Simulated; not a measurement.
**CuNi3: a trial structure relaxed**

Aim: relax CuNi3 from this start, Cu3Au (L1_2) type (Pm-3m, No. 221), and see where it ends.

Computed with an electronic-structure code (DFT PBE, scalar-relativistic, plane waves, PAW, unless a step's input says otherwise).

## Step 1: The structure to begin with

It takes space group Pm-3m (No. 221, cubic). Conventional cell: a = 3.486 Å, b = 3.486 Å, c = 3.486 Å, α = 90.00°, β = 90.00°, γ = 90.00°. Cu (site symmetry m-3m) is surrounded by 12 Ni at 2.46 Å. Ni (site symmetry 4/mmm) has 4 Cu at 2.46 Å and 8 Ni at 2.46 Å as nearest neighbours.

Coordinates:

```xyz
4
Lattice="3.4858 0.0000 0.0000 0.0000 3.4858 0.0000 0.0000 0.0000 3.4858" Properties=species:S:1:pos:R:3 pbc="T T T"
Cu    0.0000    0.0000    0.0000
Ni    0.0000    1.7429    1.7429
Ni    1.7429    0.0000    1.7429
Ni    1.7429    1.7429    0.0000
```

## Step 2: Quick check of gap, pressure and forces

Input file input.yaml:

```yaml
crystal:
  lattice:
    - [3.485789425, 0.0, 0.0]
    - [0.0, 3.485789425, 0.0]
    - [0.0, 0.0, 3.485789425]
  atoms:
    - { symbol: Cu, position: [0.0, 0.0, 0.0] }
    - { symbol: Ni, position: [0.0, 0.5, 0.5], spin: 2.0 }
    - { symbol: Ni, position: [0.5, 0.0, 0.5], spin: 2.0 }
    - { symbol: Ni, position: [0.5, 0.5, 0.0], spin: 2.0 }
basis:
  ecutwfc: 420
kpoints:
  mp_grid: { grid: [6, 6, 6] }
hamiltonian:
  xc: pbe
scf:
  occupations: { method: gaussian, width: 0.1 }
  lower_state_search: "off"
output:
  forces: true
  stress: true
  eigenvalues: true
  populations: true
magnetization:
  spin_polarized: true
```

On the command line:

```sh
dft run input.yaml --threads 1 --pin off --max-ram 2560MiB --backend cpu --events-out ev --progress --plain --runs-dir out
```

Standard output, shortened:

```text
[...]
SCF converged after 19 iterations
an eigenvalue changed by more than its tolerance at an iteration that met the thresholds in force, so the SCF went on 2 times, its first undamped step at iteration 17: the last check found none over its tolerance
Magnetization: 1.5278 μB (37.2639 up, 35.7361 down)
Absolute magnetization: 1.7238 μB (∫|ρ↑−ρ↓|, with the PAW one-centre terms)
Spin contamination: 0.0152 ħ² per cell (⟨S²⟩ above its minimum at these occupations)
Per-site moments (μB) at R_I (Å): [(0.025439784091613255, 1.0167404528349158), (0.5266963463112906, 1.0167404528349158), (0.5266963463112897, 1.0167404528349158), (0.5266963463112911, 1.0167404528349158)]
Free energy (F): -24144.130522 eV
[...]
E sigma→0 (E₀):  -24144.119676 eV
Entropy (-TS):   -0.021691 eV (-5.423 meV/atom)
Fermi energy:    18.708899 eV
[...]
--- Forces (eV/Å), atoms counted from 1 ---
  atom   1  Cu    -0.00000000    -0.00000000    -0.00000000
  atom   2  Ni     0.00000000    -0.00000000     0.00000000
  atom   3  Ni     0.00000000    -0.00000000    -0.00000000
  atom   4  Ni     0.00000000    -0.00000000     0.00000000
[...]
--- Stress (GPa, compression-positive) ---
       10.164344      -0.000000       0.000000
       -0.000000      10.164344       0.000000
        0.000000       0.000000      10.164344
  P = ⅓ Tr σ = 10.1643 GPa (101.643 kbar)
--- Band table (eV; the first three rows and the last of 40) ---
[...]
--- Löwdin populations: 4 sites ---
  site symbol       q [e]    m [muB]
     0     Cu     18.7179     0.0383
     1     Ni     17.8142     0.5182
     2     Ni     17.8142     0.5182
     3     Ni     17.8142     0.5182
  spilling = 0.011501 (of n_electrons = 73.000000)
```

It took 12 s on 1 thread of Arm Neoverse V1, shared host; peak memory 0.35 GiB.

Site by site:

| atom | moment in the atom's sphere (μB) | Löwdin electrons |
| --- | --- | --- |
| Cu1 | 0.03 | 18.72 |
| Ni2 | 0.53 | 17.81 |
| Ni3 | 0.53 | 17.81 |
| Ni4 | 0.53 | 17.81 |

The Löwdin counts miss 0.84 of the 73 electrons, which the atomic orbitals do not span, so they are no charges.

The probe gives pressure 10.2 GPa, largest force 0.00 eV/Å, gap on this mesh none (metal). Stress or forces are large, so a loose relaxation on a coarse mesh comes first.

## Step 3: A loose first relaxation

Edit input.yaml of step 2 so:

```diff
@@ -7,5 +7,5 @@
     - { symbol: Cu, position: [0.0, 0.0, 0.0] }
-    - { symbol: Ni, position: [0.0, 0.5, 0.5], spin: 2.0 }
-    - { symbol: Ni, position: [0.5, 0.0, 0.5], spin: 2.0 }
-    - { symbol: Ni, position: [0.5, 0.5, 0.0], spin: 2.0 }
+    - { symbol: Ni, position: [0.0, 0.5, 0.5], spin: 0.58 }
+    - { symbol: Ni, position: [0.5, 0.0, 0.5], spin: 0.58 }
+    - { symbol: Ni, position: [0.5, 0.5, 0.0], spin: 0.58 }
 basis:
@@ -26 +26,6 @@
   spin_polarized: true
+relax:
+  adjacent_minimum: "off"
+  f_tol: 0.04
+  max_steps: 70
+  cell: { stress_tol: 0.4 }
```

On the command line:

```sh
dft run input.yaml --threads 1 --pin off --max-ram 2560MiB --backend cpu --events-out ev --progress --plain --runs-dir out
```

Standard output:

```text
Warning: RAYON_NUM_THREADS=1 ignored (pool sized by the plan → 1); use --threads N
Engine: dft, aarch64-unknown-linux-gnu
Pseudopotentials: kind: paw
Pseudopotential: Cu, paw, valence charge 19, recommended cutoff 420 eV (normal), Cu.paw
Pseudopotential: Ni, paw, valence charge 18, recommended cutoff 420 eV (normal), Ni.paw
Functional definition: PBE
  parameter kappa = 0.804
  parameter beta = 0.06672455060314922
  exchange = pbe_x(kappa = kappa, mu = beta*pi^2/3)
  correlation = pbe_c(beta = beta)
Crystal: 4 atoms, lattice volume = 42.355 Å³
Basis set: ecut = 420 eV, 799 PW (Γ), exchange–correlation on 48×48×48 points (8 copies of the dense FFT grid, shifted against one another)
Bands: 45, of which v1, the nominal top of the filled ones, is band 37 counted from 1 (36 counted from 0)
Symmetry: 48 space group operations
Space group: Pm-3m (ITA 221), of the structure as read, at distance tolerance 3.5e-5 Å
Magnetic group: BNS 221.92 (UNI 1594), of the structure as read, at distance tolerance 3.5e-5 Å
k-points: 20 of 216
Non-local potential: Cu, projectors of the file, l = 0: 3, l = 1: 2, l = 2: 3, l = 3: 1
Non-local potential: Ni, projectors of the file, l = 0: 3, l = 1: 2, l = 2: 3, l = 3: 1
PAW form: soft (Blöchl's): semilocal exchange-correlation on the pseudo side does not see the compensation charge
PAW one-centre angular grid: Cu, 590 points (default); XC on 64 Gauss nodes
PAW one-centre angular grid: Ni, 590 points (default); XC on 64 Gauss nodes
Initial density: superposition of atomic densities (chi_scale 0.1, normalization cell)
Starting moments: Σ|m| = 1.74 μB on 3 of 4 sites
Initial wavefunctions: pseudopotential atomic-orbital guess
Functional: x = pbe(κ = 0.804, μ = 0.2195149727645171), c = pbe(β = 0.06672455060314922)
SCF iter   1: F=—  HF=-24154.329596 eV  |F-HF|=—  |Δ(HF+E_count)|=         —  Δρ=4.29e-1 (↑3.77e-1 ↓4.29e-1)  dr2=2.31e2  dr2_m=1.46e0  M=0.195 μB ∫|m|=0.247 μB  β_m=0.30  ethr=3.10e-3  ⟨swp⟩=5.5  Hψ=5648  notcnv=0  defer=27
preconditioner: auto → Kerker (q_TF=auto, 2.987 Å⁻¹)  [metal: Δε(μ)=0.017 eV  Ē_g=9.826 eV  σ=0.100 eV  W_gap=0.09  n_scr=18 (ndim 8)  ℏωp=36.5 eV  f_vac=0.000  D(μ)=4.41/eV (n_scr^D=56)]
spin=Collinear: Kerker preconditioning applied to the charge; magnetization (m = ρ↑ − ρ↓) channel mixes plain (no charge-response kernel on spin).
SCF iter   2: F=—  HF=-24158.422205 eV  |F-HF|=—  |Δ(HF+E_count)|=    4.09e0  Δρ=2.31e-1 (↑2.31e-1 ↓2.22e-1)  dr2=4.64e1  dr2_m=3.43e-2  M=0.909 μB ∫|m|=0.948 μB  β_m=0.30  ethr=3.10e-3  ⟨swp⟩=4.0  Hψ=6226  notcnv=0  defer=82
SCF iter   3: F=—  HF=-24144.998934 eV  |F-HF|=—  |Δ(HF+E_count)|=    1.34e1  Δρ=7.94e-2 (↑7.68e-2 ↓7.94e-2)  dr2=4.90e0  dr2_m=2.22e-2  M=1.153 μB ∫|m|=1.202 μB  β_m=1.00  ethr=3.10e-3  ⟨swp⟩=3.0  Hψ=4875  notcnv=0  defer=85
SCF iter   4: F=—  HF=-24143.977710 eV  |F-HF|=—  |Δ(HF+E_count)|=    1.02e0  Δρ=1.61e-2 (↑1.53e-2 ↓1.61e-2)  dr2=1.25e-1  dr2_m=2.38e-3  M=1.118 μB ∫|m|=1.232 μB  β_m=0.30  ethr=3.10e-3  ⟨swp⟩=2.6  Hψ=3898  notcnv=0  defer=83
SCF iter   5: F=—  HF=-24144.107485 eV  |F-HF|=—  |Δ(HF+E_count)|=   1.30e-1  Δρ=1.00e-2 (↑1.00e-2 ↓1.00e-2)  dr2=2.04e-1  dr2_m=2.34e-3  M=1.118 μB ∫|m|=1.245 μB  β_m=1.00  ethr=1.72e-4  ⟨swp⟩=2.5  Hψ=3837  notcnv=0  defer=93
SCF iter   6: F=—  HF=-24144.125246 eV  |F-HF|=—  |Δ(HF+E_count)|=   1.78e-2  Δρ=9.44e-3 (↑7.95e-3 ↓9.44e-3)  dr2=5.97e-2  dr2_m=6.45e-3  M=1.197 μB ∫|m|=1.330 μB  β_m=1.00  ethr=1.72e-4  ⟨swp⟩=2.0  Hψ=2746  notcnv=0  defer=93
SCF iter   7: F=—  HF=-24144.126795 eV  |F-HF|=—  |Δ(HF+E_count)|=   1.55e-3  Δρ=7.77e-3 (↑6.85e-3 ↓7.77e-3)  dr2=5.39e-2  dr2_m=1.90e-3  M=1.240 μB ∫|m|=1.379 μB  β_m=1.00  ethr=8.18e-5  ⟨swp⟩=1.0  Hψ=2120  notcnv=0  defer=93
SCF iter   8: F=—  HF=-24144.120185 eV  |F-HF|=—  |Δ(HF+E_count)|=   6.61e-3  Δρ=6.93e-3 (↑6.66e-3 ↓6.93e-3)  dr2=5.40e-2  dr2_m=1.81e-4  M=1.239 μB ∫|m|=1.388 μB  β_m=1.00  ethr=7.38e-5  ⟨swp⟩=2.0  Hψ=2741  notcnv=0  defer=93
SCF iter   9: F=—  HF=-24144.122182 eV  |F-HF|=—  |Δ(HF+E_count)|=   2.00e-3  Δρ=5.08e-3 (↑5.08e-3 ↓4.43e-3)  dr2=2.30e-2  dr2_m=9.33e-4  M=1.268 μB ∫|m|=1.420 μB  β_m=1.00  ethr=7.38e-5  ⟨swp⟩=1.0  Hψ=1960  notcnv=0  defer=93
SCF iter  10: F=—  HF=-24144.123861 eV  |F-HF|=—  |Δ(HF+E_count)|=   1.68e-3  Δρ=2.64e-3 (↑2.64e-3 ↓2.19e-3)  dr2=4.11e-3  dr2_m=9.60e-4  M=1.299 μB ∫|m|=1.454 μB  β_m=1.00  ethr=3.15e-5  ⟨swp⟩=1.0  Hψ=1705  notcnv=0  defer=93
SCF iter  11: F=—  HF=-24144.124448 eV  |F-HF|=—  |Δ(HF+E_count)|=   5.87e-4  Δρ=1.56e-3 (↑1.35e-3 ↓1.56e-3)  dr2=3.98e-5  dr2_m=8.13e-4  M=1.328 μB ∫|m|=1.486 μB  β_m=1.00  ethr=5.62e-6  ⟨swp⟩=1.2  Hψ=1759  notcnv=0  defer=93
SCF iter  12: F=—  HF=-24144.125405 eV  |F-HF|=—  |Δ(HF+E_count)|=   9.57e-4  Δρ=1.60e-3 (↑1.20e-3 ↓1.60e-3)  dr2=5.37e-4  dr2_m=5.91e-4  M=1.352 μB ∫|m|=1.513 μB  β_m=0.30  ethr=5.45e-8  ⟨swp⟩=2.1  Hψ=3041  notcnv=0  defer=93
Mixer restart at iter 12: flushing history
spin-set hold released at iteration 12 (site moments contracting): the magnetisation degrees of freedom join the quasi-Newton model from the next iteration; the mixer history was flushed
SCF iter  13: F=—  HF=-24144.127148 eV  |F-HF|=—  |Δ(HF+E_count)|=   1.74e-3  Δρ=1.82e-3 (↑1.71e-3 ↓1.82e-3)  dr2=1.11e-4  dr2_m=1.18e-3  M=1.369 μB ∫|m|=1.533 μB  β_m=0.65  ethr=5.45e-8  ⟨swp⟩=2.0  Hψ=3177  notcnv=0  defer=93
SCF iter  14: F=—  HF=-24144.129755 eV  |F-HF|=—  |Δ(HF+E_count)|=   2.61e-3  Δρ=3.42e-3 (↑2.33e-3 ↓3.42e-3)  dr2=2.01e-3  dr2_m=2.69e-3  M=1.427 μB ∫|m|=1.599 μB  β_m=0.61  ethr=5.45e-8  ⟨swp⟩=2.4  Hψ=3277  notcnv=0  defer=93
SCF iter  15: F=—  HF=-24144.130235 eV  |F-HF|=—  |Δ(HF+E_count)|=   4.81e-4  Δρ=2.24e-3 (↑2.24e-3 ↓1.69e-3)  dr2=6.78e-4  dr2_m=1.25e-3  M=1.463 μB ∫|m|=1.643 μB  β_m=0.91  ethr=5.45e-8  ⟨swp⟩=3.0  Hψ=3732  notcnv=0  defer=93
SCF iter  16: F=—  HF=-24144.130578 eV  |F-HF|=—  |Δ(HF+E_count)|=   3.43e-4  Δρ=1.30e-3 (↑1.30e-3 ↓9.26e-4)  dr2=7.60e-4  dr2_m=2.27e-4  M=1.497 μB ∫|m|=1.685 μB  β_m=0.83  ethr=5.45e-8  ⟨swp⟩=2.0  Hψ=3016  notcnv=0  defer=93
SCF iter  17: F=—  HF=-24144.130530 eV  |F-HF|=—  |Δ(HF+E_count)|=   4.75e-5  Δρ=3.49e-4 (↑3.49e-4 ↓1.94e-4)  dr2=4.99e-5  dr2_m=8.15e-6  M=1.523 μB ∫|m|=1.717 μB  β_m=0.69  ethr=5.45e-8  ⟨swp⟩=2.2  Hψ=3204  notcnv=0  defer=93
SCF iter  18: F=—  HF=-24144.130527 eV  |F-HF|=—  |Δ(HF+E_count)|=   3.22e-6  Δρ=2.50e-4 (↑1.58e-4 ↓2.50e-4)  dr2=4.64e-5  dr2_m=1.13e-6  M=1.529 μB ∫|m|=1.723 μB  β_m=0.65  ethr=5.45e-8  ⟨swp⟩=2.0  Hψ=2783  notcnv=0  defer=93
SCF iter  19: F=—  HF=-24144.130522 eV  |F-HF|=—  |Δ(HF+E_count)|=   5.63e-6  Δρ=3.36e-5 (↑3.36e-5 ↓3.06e-5)  dr2=1.46e-6  dr2_m=5.59e-8  M=1.528 μB ∫|m|=1.722 μB  β_m=0.68  ethr=5.45e-8  ⟨swp⟩=1.9  Hψ=2178  notcnv=0  defer=93
iter 20 did not close the SCF: its close was put off for a magnetic moment that had not settled (scf_convergence_deferred on its scf_iter line)
SCF iter  20: F=-24144.130522 eV  HF=-24144.130522 eV  |F-HF|=1.74e-8  |Δ(HF+E_count)|=   1.60e-8  Δρ=6.48e-6 (↑5.96e-6 ↓6.48e-6)  dr2=2.94e-8  dr2_m=6.77e-9  M=1.528 μB ∫|m|=1.722 μB  β_m=0.84  ethr=1.37e-10  ⟨swp⟩=9.1  Hψ=8171  notcnv=0
iter 21 did not close the SCF: its close was put off until two iterations running show no level that it waits for move by more than its bar (scf_convergence_deferred on its scf_iter line)
SCF iter  21: F=-24144.130522 eV  HF=-24144.130522 eV  |F-HF|=2.17e-9  |Δ(HF+E_count)|=   1.15e-8  Δρ=1.85e-6 (↑1.30e-6 ↓1.85e-6)  dr2=3.45e-9  dr2_m=1.42e-10  M=1.528 μB ∫|m|=1.722 μB  β_m=0.92  ethr=4.02e-11  ⟨swp⟩=2.0  Hψ=5709  notcnv=0
SCF iter  22: F=-24144.130522 eV  HF=-24144.130522 eV  |F-HF|=1.42e-9  |Δ(HF+E_count)|=  4.00e-11  Δρ=1.26e-6 (↑8.62e-7 ↓1.26e-6)  dr2=1.49e-9  dr2_m=2.41e-11  M=1.528 μB ∫|m|=1.722 μB  ethr=4.72e-12  ⟨swp⟩=1.4  Hψ=3772  notcnv=0
SCF 1 converged in 22 iterations: F = -24144.130522 eV  dr2 = 1.49e-9
relax step   1: F+E_penalty+E_count = -24144.13052159 eV  Δ(F+E_penalty+E_count) = +0.000e0 eV  max|allowed force component| = 3.767e-29 eV/Å  Δτ_max = 0.0000 Å  P = +10.164 GPa  Ω = 42.355 Å³  (22 SCF iters, dr2 threshold 1.00e-7 eV, accepted)
[... 18 lines left out ...]
relax step   2: F+E_penalty+E_count = -24144.17703840 eV  Δ(F+E_penalty+E_count) = -4.652e-2 eV  max|allowed force component| = 2.761e-29 eV/Å  Δτ_max = 0.0000 Å  P = +5.187 GPa  Ω = 43.344 Å³  energy of the carried Pulay correction = -5.237e-4 eV  (9 SCF iters, dr2 threshold 4.00e-7 eV, accepted)
[... 16 lines left out ...]
relax step   3: F+E_penalty+E_count = -24144.19503887 eV  Δ(F+E_penalty+E_count) = -1.800e-2 eV  max|allowed force component| = 6.863e-29 eV/Å  Δτ_max = 0.0000 Å  P = +0.424 GPa  Ω = 44.424 Å³  energy of the carried Pulay correction = -1.083e-3 eV  (9 SCF iters, dr2 threshold 4.00e-7 eV, accepted)
[... 13 lines left out ...]
relax step   4: F+E_penalty+E_count = -24144.19512309 eV  Δ(F+E_penalty+E_count) = -8.423e-5 eV  max|allowed force component| = 1.275e-29 eV/Å  Δτ_max = 0.0000 Å  P = +0.000 GPa  Ω = 44.528 Å³  energy of the carried Pulay correction = -1.135e-3 eV  (7 SCF iters, dr2 threshold 4.00e-7 eV, accepted)
[... 13 lines left out ...]
relax step   5: F+E_penalty+E_count = -24144.19602209 eV  Δ(F+E_penalty+E_count) = -8.990e-4 eV  max|allowed force component| = 6.245e-30 eV/Å  Δτ_max = 0.0000 Å  P = -0.027 GPa  Ω = 44.528 Å³  stress off target by 2.73e-2 GPa  SCF on the basis re-selected at this cell (its energy is not comparable with the rows above)  (8 SCF iters)
basis re-selected at this cell: Δ(F+E_penalty+E_count) = -8.990e-4 eV, ΔP = -0.027 GPa vs the last step (what re-selecting the basis moved, of the pressure what is left beyond the Pulay correction that the steps carried, after the strain that the cell walked since its last selection, with what the two solves' SCF thresholds leave and, on support functions, any second-order correction that the steps lacked; it is no measure of the basis error at this ecutwfc). This SCF's stress stands 2.73e-2 GPa from its target on what of the cell is left free (relax.cell.stress_tol is 4.00e-1 GPa) and its largest allowed force component is 6.25e-30 eV/Å (relax.f_tol is 4.00e-2 eV/Å): within both
SCF converged after 8 iterations
Magnetization: 1.6881 μB (37.3441 up, 35.6559 down)
Absolute magnetization: 1.9072 μB (∫|ρ↑−ρ↓|, with the PAW one-centre terms)
Spin contamination: 0.0186 ħ² per cell (⟨S²⟩ above its minimum at these occupations)
Per-site moments (μB) at R_I (Å): [(0.034443447525924833, 1.033839260066572), (0.5801641654314954, 1.033839260066572), (0.580164165431496, 1.033839260066572), (0.5801641654314955, 1.033839260066572)]
Free energy (F): -24144.196022 eV
Harris-Foulkes:  -24144.196022 eV  (|F-HF|=5.28e-10)
Internal energy: -24144.173886 eV  (E = F + TS)
E sigma→0 (E₀):  -24144.184954 eV
Entropy (-TS):   -0.022136 eV (-5.534 meV/atom)
Fermi energy:    17.558308 eV
--- Per-component energies (eV) ---
  E_band       = -1212.616012
  E_kinetic    = 1146.976620
  E_local      = -14377.455730  (includes V_loc(G=0)·N_el)
  E_nonlocal   = 2297.899922
  E_hartree    = 6096.139803
  E_xc         = -343.780991
  E_vxc        = -443.381667  (∫ρ·V_xc dr)
  E_paw        = -6552.863795  (= ΣΔE_a)
  E_vpaw       = -2028.933800  (= ΣTr[D̂ρ^β])
  E_aug_tail   = 0.001374  (compensation charges beyond the density's cutoff)
  E_ewald      = -12411.091089
  E_smearing   = -0.022136  (= −TS)
  E_closure    = 0.000000  (closes the sum)
  Σ components = -24144.196022   (vs F -24144.196022, Δ=0.00e0)
--- Forces (eV/Å), atoms counted from 1 ---
  atom   1  Cu     0.00000000     0.00000000     0.00000000
  atom   2  Ni     0.00000000     0.00000000    -0.00000000
  atom   3  Ni    -0.00000000    -0.00000000    -0.00000000
  atom   4  Ni    -0.00000000     0.00000000    -0.00000000
  max |Σ_I F_I| component: 1.13e-29 eV/Å
--- Stress (GPa, compression-positive) ---
       -0.027297       0.000000       0.000000
        0.000000      -0.027297       0.000000
        0.000000       0.000000      -0.027297
  P = ⅓ Tr σ = -0.0273 GPa (-0.273 kbar)
--- Band table (eV; the first three rows and the last of 40) ---
  k-point 0 ↑: bands = ["-94.9233", "-85.7332", "-85.7028", "-85.7028", "-52.2874", "-52.2874", "-52.2874", "-46.2031", "-46.2031", "-46.2031", "-46.0617", "-46.0617", "-46.0617", "-46.0435", "-46.0435", "-46.0435", "8.5642", "12.9630", "12.9630", "13.1948", "13.5220", "13.5220", "13.5220", "15.1924", "15.1924", "15.1924", "16.1661", "16.1661", "17.0329", "17.0329", "17.0329", "17.0445", "17.0445", "17.2350", "17.3277", "17.3277", "17.3277", "19.8607", "19.8607", "19.8607", "26.2700", "26.4415", "26.4415", "31.8363", "31.8363"]
[... 3 lines left out ...]
--- Relaxed structure (4 steps of the walk, 4 accepted, 1 SCFs on fresh bases) ---
  F+E_penalty+E_count = -24144.19602209 eV   max|allowed force component| = 6.245e-30 eV/Å   (the final SCF, on the basis selected at the relaxed cell)
  cell:  # Å, volume = 44.5279 Å³
    - [3.5444109161209973, -4.49383653690355e-34, 7.222237291452134e-35]
    - [-1.9259299443872354e-34, 3.5444109161209973, 0.0]
    - [7.222237291452134e-35, 0.0, 3.5444109161209973]
  atoms:
    - { symbol: Cu, position: [3.7409461890978254e-36, -5.755301829414212e-37, 1.438825457240931e-37] }
    - { symbol: Ni, position: [-8.920717835277713e-36, 0.5, 0.5] }
    - { symbol: Ni, position: [0.5, 6.606005257463871e-47, 0.5] }
    - { symbol: Ni, position: [0.5, 0.5, -4.316476371806551e-37] }
--- Löwdin populations: 4 sites ---
  site symbol       q [e]    m [muB]
     0     Cu     18.7337     0.0494
     1     Ni     17.8095     0.5712
     2     Ni     17.8095     0.5712
     3     Ni     17.8095     0.5712
  spilling = 0.011478 (of n_electrons = 73.000000)
```

Wall time 32 s (1 thread of Arm Neoverse V1, shared host); peak memory 0.36 GiB.

The steps of the relaxation:

```
step  energy from step 1 (eV/cell)  largest force component (eV/Å)  pressure (GPa)  volume (Å³)
   1                        0.0000                          0.0000           10.16        42.35
   2                       -0.0465                          0.0000            5.19        43.34
   3                       -0.0645                          0.0000            0.42        44.42
   4                       -0.0646                          0.0000            0.00        44.53
   5                       -0.0655                          0.0000           -0.03        44.53
```

Step 1 is the start. Step 5 repeats the geometry before it on a plane-wave basis chosen anew for that cell, so its energy need not be comparable with the rows above.

|  | before | after | change |
| --- | --- | --- | --- |
| a (Å) | 3.486 | 3.544 | +1.7 % |
| b (Å) | 3.486 | 3.544 | +1.7 % |
| c (Å) | 3.486 | 3.544 | +1.7 % |
| volume (Å³/atom) | 10.59 | 11.13 | +5.1 % |
| shortest distance (Å) | 2.465 | 2.506 | +1.7 % |
| space group (0.01 Å) | Pm-3m | Pm-3m | same |

The run keeps the 48 symmetry operations of the start, so it could not have lowered the symmetry.

Per atom:

| atom | moment in the atom's sphere (μB) | Löwdin electrons |
| --- | --- | --- |
| Cu1 | 0.03 | 18.73 |
| Ni2 | 0.58 | 17.81 |
| Ni3 | 0.58 | 17.81 |
| Ni4 | 0.58 | 17.81 |

The Löwdin counts miss 0.84 of the 73 electrons, which the atomic orbitals do not span, so they are no charges.

(Continued in part 2 of 2.)
